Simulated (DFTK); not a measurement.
Write the native input for DFTK 0.8.2 that does the following.

- Task: single point
- Functional: PBE
- Potentials or basis: dojo.nc.sr.pbe.v0_4_1.standard.upf (PBE)
- Cutoff: 1170 eV
- k mesh: 9 × 9 × 6
- Occupations: fermi-dirac, width 0.05 eV
- Spin: no spin polarisation
- Valence electrons: Mo 14, Se 16
- SCF tolerance on the density: 1e-06

Crystal: MoSe.

```
Mo Se
1.0
     3.47067    0.00000    0.00000
    -1.73533    3.00569    0.00000
     0.00000    0.00000    4.37280
Mo Se
1 1
Cartesian
  1.7353 1.0019 0.1113
  0.0000 2.0038 0.5179
```

The cell was built by a generator and needn't be a form met in nature.

These files were run (other wordings do the same):

run.jl

```julia
using DFTK
using PseudoPotentialData
using Unitful, UnitfulAtomic
using LinearAlgebra, Printf
include("save.jl")
disable_threading()

# lattice vectors are the columns
lattice = austrip(1u"Å") * [    3.47066859     -1.7353343            0.0;
                      0.0     3.00568717            0.0;
                      0.0            0.0     4.37279534]
symbols   = [:Mo, :Se]
positions = [[0.66666667, 0.33333333, 0.02544455],
             [0.33333333, 0.66666667, 0.11843047]]
pseudopotentials = PseudoFamily("dojo.nc.sr.pbe.v0_4_1.standard.upf")
elements = Dict(s => ElementPsp(s, pseudopotentials) for s in unique(symbols))
atoms    = [elements[s] for s in symbols]

build_model(lattice, positions; symmetries=true) =
    model_DFT(lattice, atoms, positions;
              functionals=PBE(),
              temperature=austrip(0.05u"eV"),
              smearing=Smearing.FermiDirac(),
              symmetries)
Ecut  = 43.0  # hartree
kgrid = [9, 9, 6]
tol   = 1e-6
to_GPa = ustrip(uconvert(u"GPa", 1u"hartree/bohr^3"))

model = build_model(lattice, positions)
basis = PlaneWaveBasis(model; Ecut, kgrid)
display(basis)
scfres = self_consistent_field(basis;
                               tol,
                               nbandsalg=AdaptiveBands(model; n_bands_converge=20))
display(scfres.energies)
@printf "Fermi level: %.6f eV\n" ustrip(auconvert(u"eV", something(scfres.εF, NaN)))
forces = compute_forces_cart(scfres)
println("Forces (eV/Å)")
for (s, f) in zip(symbols, forces)
    @printf "%-3s %12.6f %12.6f %12.6f\n" s ustrip.(auconvert.(u"eV/Å", f))...
end
stress = compute_stresses_cart(scfres)
println("Stress (GPa)")
display(round.(stress * to_GPa; digits=4))
println("Levels at the first k-point (eV): ", round.(ustrip.(auconvert.(u"eV", scfres.eigenvalues[1][1:scfres.n_bands_converge])); digits=4))
save_scf!(scfres; forces, stress)
```

Potentials or basis: dojo.nc.sr.pbe.v0_4_1.standard.upf (PBE).

Command:

```sh
$ julia --threads=1 run.jl  # save.jl only writes the numbers to a file and isn't shown; printed stress counts tension as positive; times include loading and compiling
```

It gave:

| Property | Result |
| --- | --- |
| Pressure | 69.8 GPa |
| Largest force | 6.175 eV/Å |
| Band gap on the k mesh | none (metal or under the smearing width) |

Caveat: the pressure on the cell as given is tens of GPa; this functional lacks dispersion, which binds the layers, so the pressure and a relaxed spacing across them are unreliable; forces of over 1 eV/Å show positions far from the minimum, so gaps and moduli don't describe the material at rest.

Wall time 23 min on 1 thread of AMD EPYC 7571, with other jobs on the host, peak memory 2.8 GiB.
